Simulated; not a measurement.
# K2Li2C: one candidate of a structure search, part 3 of 3

Aim: relax a trial structure of K2Li2C and see where it ends.

DFT PBE, scalar-relativistic, plane waves, PAW.

## (6) Relaxation on the finer mesh

The end of the coarse run is made exact in the group found at a tolerance of 0.06 Å and reduced to its primitive cell.

File input.yaml:

```yaml
crystal:
  lattice:
    - [-3.1623921659, 3.1623921659, 3.5499572979]
    - [3.1623921659, -3.1623921659, 3.5499572979]
    - [3.1623921659, 3.1623921659, -3.5499572979]
  atoms:
    - { symbol: K, position: [0.75, 0.25, 0.5] }
    - { symbol: K, position: [0.25, 0.75, 0.5] }
    - { symbol: Li, position: [0.2800741497, 0.2800741497, 0.0] }
    - { symbol: Li, position: [0.7199258503, 0.7199258503, 0.0] }
    - { symbol: C, position: [0.0, 0.0, 0.0], spin: 0.32 }
basis:
  ecutwfc: 420
kpoints:
  mp_grid: { grid: [8, 8, 8] }
hamiltonian:
  xc: pbe
scf:
  occupations: { method: gaussian, width: 0.1 }
output:
  forces: true
  stress: true
  eigenvalues: true
  populations: true
magnetization:
  spin_polarized: true
relax:
  adjacent_minimum: "off"
  f_tol: 0.01
  max_steps: 80
  cell: { stress_tol: 0.05 }
```

Run with:

```console
$ dft run input.yaml --threads 1 --pin off --max-ram 2560MiB --backend cpu --events-out ev --progress --plain --runs-dir out
```

The log of the run:

```text
Warning: RAYON_NUM_THREADS=1 ignored (pool sized by the plan → 1); use --threads N
Engine: dft, aarch64-unknown-linux-gnu
Pseudopotentials: kind: paw
Pseudopotential: K, paw, valence charge 9, recommended cutoff 420 eV (normal), K.paw
Pseudopotential: Li, paw, valence charge 3, recommended cutoff 420 eV (normal), Li.paw
Pseudopotential: C, paw, valence charge 4, recommended cutoff 420 eV (normal), C.paw
Functional definition: PBE
  parameter kappa = 0.804
  parameter beta = 0.06672455060314922
  exchange = pbe_x(kappa = kappa, mu = beta*pi^2/3)
  correlation = pbe_c(beta = beta)
Crystal: 5 atoms, lattice volume = 142.009 Å³
Basis set: ecut = 420 eV, 2787 PW (Γ), exchange–correlation on 80×80×80 points (8 copies of the dense FFT grid, shifted against one another)
Bands: 20, of which v1, the nominal top of the filled ones, is band 14 counted from 1 (13 counted from 0)
Symmetry: 16 space group operations
Space group: I4/mmm (ITA 139), of the structure as read, at distance tolerance 5.2e-5 Å
Magnetic group: BNS 139.531 (UNI 1191), of the structure as read, at distance tolerance 5.2e-5 Å
k-points: 59 of 512
Non-local potential: K, projectors of the file, l = 0: 3, l = 1: 2, l = 2: 2
Non-local potential: Li, projectors of the file, l = 0: 3, l = 1: 2, l = 2: 1
Non-local potential: C, projectors of the file, l = 0: 2, l = 1: 2, l = 2: 1
PAW form: soft (Blöchl's): semilocal exchange-correlation on the pseudo side does not see the compensation charge
PAW one-centre angular grid: K, 110 points (default); XC on 64 Gauss nodes
PAW one-centre angular grid: Li, 110 points (default); XC on 64 Gauss nodes
PAW one-centre angular grid: C, 110 points (default); XC on 64 Gauss nodes
Initial density: superposition of atomic densities (chi_scale 0.1, normalization cell, long waves kept (reshape's long-wave potential 0.01 eV rms))
Starting moments: Σ|m| = 0.32 μB on 1 of 5 sites
Initial wavefunctions: pseudopotential atomic-orbital guess
Functional: x = pbe(κ = 0.804, μ = 0.2195149727645171), c = pbe(β = 0.06672455060314922)
SCF iter   1: F=—  HF=-3731.820747 eV  |F-HF|=—  |Δ(HF+E_count)|=         —  Δρ=1.68e-2 (↑1.39e-2 ↓1.68e-2)  dr2=3.68e0  dr2_m=6.15e-3  M=0.093 μB ∫|m|=0.269 μB  β_m=0.30  ethr=3.10e-3  ⟨swp⟩=5.8  Hψ=11792  notcnv=0
preconditioner: auto → Kerker (q_TF=auto, 2.081 Å⁻¹)  [metal: Δε(μ)=0.010 eV  Ē_g=5.506 eV  σ=0.100 eV  W_gap=0.05  n_scr=18 (ndim 8)  ℏωp=8.8 eV  f_vac=0.000  D(μ)=1.19/eV (n_scr^D=0)]
spin=Collinear: Kerker preconditioning applied to the charge; magnetization (m = ρ↑ − ρ↓) channel mixes plain (no charge-response kernel on spin).
SCF iter   2: F=—  HF=-3731.406537 eV  |F-HF|=—  |Δ(HF+E_count)|=   4.14e-1  Δρ=1.03e-2 (↑9.67e-3 ↓1.03e-2)  dr2=8.31e-1  dr2_m=2.20e-3  M=0.148 μB ∫|m|=0.305 μB  β_m=0.30  ethr=3.10e-3  ⟨swp⟩=1.9  Hψ=3591  notcnv=0  defer=16
SCF iter   3: F=—  HF=-3731.284302 eV  |F-HF|=—  |Δ(HF+E_count)|=   1.22e-1  Δρ=6.58e-3 (↑6.27e-3 ↓6.58e-3)  dr2=2.77e-1  dr2_m=1.15e-3  M=0.174 μB ∫|m|=0.332 μB  β_m=0.30  ethr=2.97e-3  ⟨swp⟩=1.0  Hψ=2190  notcnv=0  defer=20
SCF iter   4: F=—  HF=-3731.223727 eV  |F-HF|=—  |Δ(HF+E_count)|=   6.06e-2  Δρ=2.50e-3 (↑2.50e-3 ↓1.47e-3)  dr2=2.22e-2  dr2_m=8.34e-4  M=0.181 μB ∫|m|=0.356 μB  β_m=1.00  ethr=9.91e-4  ⟨swp⟩=2.0  Hψ=3318  notcnv=0  defer=166
SCF iter   5: F=—  HF=-3731.227112 eV  |F-HF|=—  |Δ(HF+E_count)|=   3.38e-3  Δρ=1.82e-3 (↑1.82e-3 ↓1.09e-3)  dr2=1.18e-2  dr2_m=7.39e-4  M=0.172 μB ∫|m|=0.434 μB  β_m=1.00  ethr=7.92e-5  ⟨swp⟩=1.2  Hψ=2798  notcnv=0  defer=147
SCF iter   6: F=—  HF=-3731.230817 eV  |F-HF|=—  |Δ(HF+E_count)|=   3.71e-3  Δρ=1.06e-3 (↑8.90e-4 ↓1.06e-3)  dr2=2.08e-3  dr2_m=9.54e-4  M=0.165 μB ∫|m|=0.534 μB  β_m=1.00  ethr=4.22e-5  ⟨swp⟩=2.8  Hψ=3408  notcnv=0  defer=147
SCF iter   7: F=—  HF=-3731.235848 eV  |F-HF|=—  |Δ(HF+E_count)|=   5.03e-3  Δρ=1.17e-3 (↑7.45e-4 ↓1.17e-3)  dr2=1.14e-3  dr2_m=1.06e-3  M=0.153 μB ∫|m|=0.646 μB  β_m=1.00  ethr=7.44e-6  ⟨swp⟩=2.0  Hψ=2890  notcnv=0  defer=144
SCF iter   8: F=—  HF=-3731.241547 eV  |F-HF|=—  |Δ(HF+E_count)|=   5.70e-3  Δρ=9.85e-4 (↑8.13e-4 ↓9.85e-4)  dr2=3.53e-4  dr2_m=1.01e-3  M=0.136 μB ∫|m|=0.759 μB  β_m=1.00  ethr=4.08e-6  ⟨swp⟩=2.1  Hψ=3081  notcnv=0  defer=136
SCF iter   9: F=—  HF=-3731.247495 eV  |F-HF|=—  |Δ(HF+E_count)|=   5.95e-3  Δρ=9.23e-4 (↑7.64e-4 ↓9.23e-4)  dr2=2.33e-4  dr2_m=9.15e-4  M=0.120 μB ∫|m|=0.868 μB  β_m=1.00  ethr=1.26e-6  ⟨swp⟩=2.3  Hψ=3785  notcnv=0  defer=131
SCF iter  10: F=—  HF=-3731.252728 eV  |F-HF|=—  |Δ(HF+E_count)|=   5.23e-3  Δρ=7.68e-4 (↑7.68e-4 ↓7.25e-4)  dr2=5.89e-5  dr2_m=7.10e-4  M=0.107 μB ∫|m|=0.963 μB  β_m=1.00  ethr=8.33e-7  ⟨swp⟩=2.6  Hψ=4059  notcnv=0  defer=130
SCF iter  11: F=—  HF=-3731.256844 eV  |F-HF|=—  |Δ(HF+E_count)|=   4.12e-3  Δρ=7.61e-4 (↑6.09e-4 ↓7.61e-4)  dr2=3.69e-4  dr2_m=5.69e-4  M=0.101 μB ∫|m|=1.047 μB  β_m=1.00  ethr=2.10e-7  ⟨swp⟩=2.9  Hψ=4637  notcnv=0  defer=129
SCF iter  12: F=—  HF=-3731.259690 eV  |F-HF|=—  |Δ(HF+E_count)|=   2.85e-3  Δρ=7.32e-4 (↑5.33e-4 ↓7.32e-4)  dr2=9.54e-4  dr2_m=4.07e-4  M=0.099 μB ∫|m|=1.113 μB  β_m=1.00  ethr=2.10e-7  ⟨swp⟩=2.3  Hψ=3962  notcnv=0  defer=129
SCF iter  13: F=—  HF=-3731.261356 eV  |F-HF|=—  |Δ(HF+E_count)|=   1.67e-3  Δρ=6.24e-4 (↑4.40e-4 ↓6.24e-4)  dr2=9.20e-4  dr2_m=2.49e-4  M=0.099 μB ∫|m|=1.162 μB  β_m=1.00  ethr=2.10e-7  ⟨swp⟩=2.6  Hψ=4022  notcnv=0  defer=128
SCF iter  14: F=—  HF=-3731.262383 eV  |F-HF|=—  |Δ(HF+E_count)|=   1.03e-3  Δρ=5.91e-4 (↑4.17e-4 ↓5.91e-4)  dr2=1.31e-3  dr2_m=1.58e-4  M=0.100 μB ∫|m|=1.199 μB  β_m=1.00  ethr=2.10e-7  ⟨swp⟩=2.1  Hψ=2956  notcnv=0  defer=125
SCF iter  15: F=—  HF=-3731.262919 eV  |F-HF|=—  |Δ(HF+E_count)|=   5.36e-4  Δρ=5.36e-4 (↑3.92e-4 ↓5.36e-4)  dr2=1.38e-3  dr2_m=9.47e-5  M=0.100 μB ∫|m|=1.225 μB  β_m=0.30  ethr=2.10e-7  ⟨swp⟩=2.0  Hψ=2820  notcnv=0  defer=125
Mixer restart at iter 15: flushing history
spin-set hold released at iteration 15 (site moments contracting): the magnetisation degrees of freedom join the quasi-Newton model from the next iteration; the mixer history was flushed
SCF iter  16: F=—  HF=-3731.263002 eV  |F-HF|=—  |Δ(HF+E_count)|=   8.37e-5  Δρ=4.42e-4 (↑2.79e-4 ↓4.42e-4)  dr2=9.61e-4  dr2_m=7.42e-5  M=0.100 μB ∫|m|=1.231 μB  β_m=0.65  ethr=2.10e-7  ⟨swp⟩=2.0  Hψ=2792  notcnv=0  defer=125
SCF iter  17: F=—  HF=-3731.263157 eV  |F-HF|=—  |Δ(HF+E_count)|=   1.55e-4  Δρ=2.49e-4 (↑2.49e-4 ↓9.39e-5)  dr2=2.27e-4  dr2_m=2.28e-5  M=0.099 μB ∫|m|=1.258 μB  β_m=0.65  ethr=2.10e-7  ⟨swp⟩=2.1  Hψ=3964  notcnv=0  defer=125
SCF iter  18: F=—  HF=-3731.263155 eV  |F-HF|=—  |Δ(HF+E_count)|=   2.05e-6  Δρ=9.75e-5 (↑9.54e-5 ↓9.75e-5)  dr2=4.12e-5  dr2_m=7.05e-6  M=0.099 μB ∫|m|=1.269 μB  β_m=0.82  ethr=2.10e-7  ⟨swp⟩=2.0  Hψ=2844  notcnv=0  defer=125
SCF iter  19: F=—  HF=-3731.263169 eV  |F-HF|=—  |Δ(HF+E_count)|=   1.45e-5  Δρ=2.15e-5 (↑2.10e-5 ↓2.15e-5)  dr2=1.17e-6  dr2_m=4.35e-7  M=0.101 μB ∫|m|=1.278 μB  β_m=0.91  ethr=1.47e-7  ⟨swp⟩=2.0  Hψ=2764  notcnv=0  defer=125
SCF iter  20: F=—  HF=-3731.263174 eV  |F-HF|=—  |Δ(HF+E_count)|=   4.14e-6  Δρ=1.07e-5 (↑7.95e-6 ↓1.07e-5)  dr2=2.51e-7  dr2_m=8.10e-8  M=0.102 μB ∫|m|=1.278 μB  β_m=0.96  ethr=4.17e-9  ⟨swp⟩=2.3  Hψ=3193  notcnv=0  defer=125
SCF iter  21: F=—  HF=-3731.263175 eV  |F-HF|=—  |Δ(HF+E_count)|=   1.47e-6  Δρ=3.57e-6 (↑3.57e-6 ↓3.33e-6)  dr2=2.41e-8  dr2_m=1.23e-8  M=0.102 μB ∫|m|=1.277 μB  β_m=0.98  ethr=3.57e-10  ⟨swp⟩=8.1  Hψ=10738  notcnv=0
SCF iter  22: F=—  HF=-3731.263175 eV  |F-HF|=—  |Δ(HF+E_count)|=   1.13e-7  Δρ=9.64e-7 (↑9.14e-7 ↓9.64e-7)  dr2=7.04e-10  dr2_m=1.04e-9  M=0.102 μB ∫|m|=1.276 μB  β_m=0.99  ethr=8.60e-11  ⟨swp⟩=4.1  Hψ=7359  notcnv=0
SCF iter  23: F=-3731.263175 eV  HF=-3731.263175 eV  |F-HF|=1.90e-10  |Δ(HF+E_count)|=   4.51e-9  Δρ=2.67e-7 (↑2.60e-7 ↓2.67e-7)  dr2=1.58e-10  dr2_m=7.30e-11  M=0.102 μB ∫|m|=1.276 μB  ethr=2.51e-12  ⟨swp⟩=3.1  Hψ=5095  notcnv=0
SCF 1 converged in 23 iterations: F = -3731.263175 eV  dr2 = 1.58e-10
relax step   1: F+E_penalty+E_count = -3731.26317518 eV  Δ(F+E_penalty+E_count) = +0.000e0 eV  max|allowed force component| = 9.663e-2 eV/Å  Δτ_max = 0.0000 Å  P = +0.264 GPa  Ω = 142.009 Å³  (23 SCF iters, dr2 threshold 1.00e-7 eV, accepted)
[... 17 lines left out ...]
relax step   2: F+E_penalty+E_count = -3731.26581498 eV  Δ(F+E_penalty+E_count) = -2.640e-3 eV  max|allowed force component| = 2.228e-2 eV/Å  Δτ_max = 0.0165 Å  P = +0.138 GPa  Ω = 142.972 Å³  energy of the carried Pulay correction = -2.149e-4 eV  (7 SCF iters, dr2 threshold 5.00e-7 eV, accepted)
[... 12 lines left out ...]
relax step   3: F+E_penalty+E_count = -3731.26616920 eV  Δ(F+E_penalty+E_count) = -3.542e-4 eV  max|allowed force component| = 2.735e-4 eV/Å  Δτ_max = 0.0004 Å  P = +0.039 GPa  Ω = 144.174 Å³  energy of the carried Pulay correction = -4.809e-4 eV  (6 SCF iters, dr2 threshold 1.10e-7 eV, accepted)
[... 11 lines left out ...]
relax step   4: F+E_penalty+E_count = -3731.26612274 eV  Δ(F+E_penalty+E_count) = +4.647e-5 eV  max|allowed force component| = 1.207e-3 eV/Å  Δτ_max = 0.0021 Å  P = +0.001 GPa  Ω = 144.739 Å³  energy of the carried Pulay correction = -6.051e-4 eV  (6 SCF iters, dr2 threshold 1.19e-8 eV, accepted)
[... 11 lines left out ...]
relax step   5: F+E_penalty+E_count = -3731.26672577 eV  Δ(F+E_penalty+E_count) = -6.030e-4 eV  max|allowed force component| = 1.153e-3 eV/Å  Δτ_max = 0.0000 Å  P = +0.007 GPa  Ω = 144.739 Å³  stress off target by 1.30e-2 GPa  SCF on the basis re-selected at this cell (its energy is not comparable with the rows above)  (6 SCF iters)
basis re-selected at this cell: Δ(F+E_penalty+E_count) = -6.030e-4 eV, ΔP = +0.006 GPa vs the last step (what re-selecting the basis moved, of the pressure what is left beyond the Pulay correction that the steps carried, after the strain that the cell walked since its last selection, with what the two solves' SCF thresholds leave and, on support functions, any second-order correction that the steps lacked; it is no measure of the basis error at this ecutwfc). This SCF's stress stands 1.30e-2 GPa from its target on what of the cell is left free (relax.cell.stress_tol is 5.00e-2 GPa) and its largest allowed force component is 1.15e-3 eV/Å (relax.f_tol is 1.00e-2 eV/Å): within both
SCF converged after 6 iterations
Magnetization: 0.1159 μB (14.0579 up, 13.9421 down)
Absolute magnetization: 1.3185 μB (∫|ρ↑−ρ↓|, with the PAW one-centre terms)
Spin contamination: 0.4986 ħ² per cell (⟨S²⟩ above its minimum at these occupations)
Per-site moments (μB) at R_I (Å): [(-0.010662637122023602, 1.3198395870370518), (-0.010662637122023593, 1.3198395870370518), (-0.021551897751180847, 0.8269811891945812), (-0.021551897751180764, 0.8269811891945804), (0.31955771823081425, 0.8269811891945804)]
Free energy (F): -3731.266726 eV
Harris-Foulkes:  -3731.266726 eV  (|F-HF|=5.59e-11)
Internal energy: -3731.256432 eV  (E = F + TS)
E sigma→0 (E₀):  -3731.261579 eV
Entropy (-TS):   -0.010294 eV (-2.059 meV/atom)
Fermi energy:    2.727167 eV
--- Per-component energies (eV) ---
  E_band       = -436.187885
  E_kinetic    = 629.512810
  E_local      = -1708.174800  (includes V_loc(G=0)·N_el)
  E_nonlocal   = -12.999243
  E_hartree    = 577.043011
  E_xc         = -335.072384
  E_vxc        = -410.555237  (∫ρ·V_xc dr)
  E_paw        = -1703.683735  (= ΣΔE_a)
  E_vpaw       = -88.057427  (= ΣTr[D̂ρ^β])
  E_aug_tail   = 0.000020  (compensation charges beyond the density's cutoff)
  E_ewald      = -1177.882109
  E_smearing   = -0.010294  (= −TS)
  E_closure    = 0.000000  (closes the sum)
  Σ components = -3731.266726   (vs F -3731.266726, Δ=0.00e0)
--- Forces (eV/Å), atoms counted from 1 ---
  atom   1  K      0.00000000     0.00000000    -0.00000000
  atom   2  K     -0.00000000    -0.00000000     0.00000000
  atom   3  Li     0.00000000     0.00000000    -0.00115271
  atom   4  Li    -0.00000000     0.00000000     0.00115271
  atom   5  C      0.00000000     0.00000000    -0.00000000
  max |Σ_I F_I| component: 1.04e-17 eV/Å
--- Stress (GPa, compression-positive) ---
        0.003320       0.000000       0.000000
        0.000000       0.003320       0.000000
        0.000000       0.000000       0.013021
  P = ⅓ Tr σ = 0.0066 GPa (0.066 kbar)
--- Band table (eV; the first three rows and the last of 118) ---
  k-point 0 ↑: bands = ["-43.4855", "-43.4827", "-28.8281", "-28.7815", "-12.5591", "-12.2943", "-12.2943", "-12.2894", "-12.2894", "-12.1355", "-5.5703", "1.5646", "2.1203", "2.2147", "2.2147", "5.3844", "5.5242", "5.5242", "6.1411", "6.1411"]
  k-point 1 ↑: bands = ["-43.4855", "-43.4827", "-28.8277", "-28.7819", "-12.5603", "-12.3041", "-12.2932", "-12.2901", "-12.2815", "-12.1350", "-5.5591", "1.3807", "2.1168", "2.2201", "2.5121", "4.8302", "5.5284", "5.7993", "5.8815", "6.2245"]
  k-point 2 ↑: bands = ["-43.4855", "-43.4827", "-28.8269", "-28.7827", "-12.5634", "-12.3277", "-12.2917", "-12.2905", "-12.2623", "-12.1338", "-5.5322", "1.1694", "2.1087", "2.2311", "2.9195", "4.4061", "5.1949", "5.5499", "6.1689", "6.4524"]
  k-point 58 ↓: bands = ["-43.5347", "-43.5318", "-28.8321", "-28.7950", "-12.5864", "-12.3606", "-12.3606", "-12.2490", "-12.2490", "-12.1374", "-4.7752", "1.6313", "2.1449", "2.2901", "2.2901", "4.9843", "5.3601", "5.3601", "5.4332", "6.8257"]
--- Relaxed structure (4 steps of the walk, 4 accepted, 1 SCFs on fresh bases) ---
  F+E_penalty+E_count = -3731.26672577 eV   max|allowed force component| = 1.153e-3 eV/Å   (the final SCF, on the basis selected at the relaxed cell)
  cell:  # Å, volume = 144.7388 Å³
    - [-3.191442647944458, 3.191442647944458, 3.5526368623259525]
    - [3.191442647944458, -3.191442647944458, 3.5526368623259525]
    - [3.191442647944458, 3.191442647944458, -3.5526368623259525]
  atoms:
    - { symbol: K, position: [0.75, 0.25, 0.49999999999999994] }
    - { symbol: K, position: [0.25, 0.75, 0.49999999999999994] }
    - { symbol: Li, position: [0.2821570231615773, 0.2821570231615773, -1.250188898410243e-34] }
    - { symbol: Li, position: [0.7178429768384229, 0.7178429768384229, -1.1415900805536338e-34] }
    - { symbol: C, position: [9.16238209225957e-20, 9.162382092259572e-20, -2.4741050409370873e-35] }
--- Löwdin populations: 5 sites ---
  site symbol       q [e]    m [muB]
     0      K      8.5218    -0.0618
     1      K      8.5218    -0.0618
     2     Li      2.5905    -0.1791
     3     Li      2.5905    -0.1791
     4      C      5.3387     0.6982
  spilling = 0.015595 (of n_electrons = 28.000000)
```

Wall time 95 s (1 thread of Arm Neoverse V2, shared host); peak memory 0.57 GiB.

The steps of the relaxation:

```
step  energy from step 1 (eV/cell)  largest force component (eV/Å)  pressure (GPa)  volume (Å³)
   1                        0.0000                          0.0966            0.26       142.01
   2                       -0.0026                          0.0223            0.14       142.97
   3                       -0.0030                          0.0003            0.04       144.17
   4                       -0.0029                          0.0012            0.00       144.74
   5                       -0.0036                          0.0012            0.01       144.74
```

Step 1 is the start. Step 5 repeats the geometry before it on a plane-wave basis chosen anew for that cell, so its energy need not be comparable with the rows above.

Lengths and angles in the start's conventional setting:

|  | before | after | change |
| --- | --- | --- | --- |
| a (Å) | 6.325 | 6.383 | +0.9 % |
| b (Å) | 6.325 | 6.383 | +0.9 % |
| c (Å) | 7.100 | 7.105 | +0.1 % |
| volume (Å³/atom) | 28.40 | 28.95 | +1.9 % |
| shortest distance (Å) | 1.989 | 2.005 | +0.8 % |
| space group (0.01 Å) | I4/mmm | I4/mmm | same |

The run keeps the 16 symmetry operations of the start, so it could not have lowered the symmetry.

Site by site:

```tsv
atom	moment in the atom's sphere (μB)	Löwdin electrons
K1	-0.01	8.52
K2	-0.01	8.52
Li3	-0.02	2.59
Li4	-0.02	2.59
C5	0.32	5.34
```

The Löwdin counts miss 0.44 of the 28 electrons, which the atomic orbitals do not span, so they are no charges.

## (7) Outcome

This closing draws on all 3 parts. Changes of volume or cell count from the first structure of part 1.

```
                              quantity                                                                      value
symmetry at the end (tolerance 0.05 Å)                                               space group I4/mmm (No. 139)
                     conventional cell  a = 6.383 Å, b = 6.383 Å, c = 7.105 Å, α = 90.00°, β = 90.00°, γ = 90.00°
                                volume                                                              28.95 Å³/atom
              energy over the elements                                                              +0.92 eV/atom
                       gap on the mesh                                                               none (metal)
                          total moment                                                               0.12 μB/cell
```

The space group I4/mmm (No. 139) is kept, and the volume per atom grows by 36.5 % from the first guess. The formation energy is positive, so the separate elements lie lower. No finished test with a distortion of lower symmetry is shown, so the end may be a saddle point. Other magnetic orders were not searched.
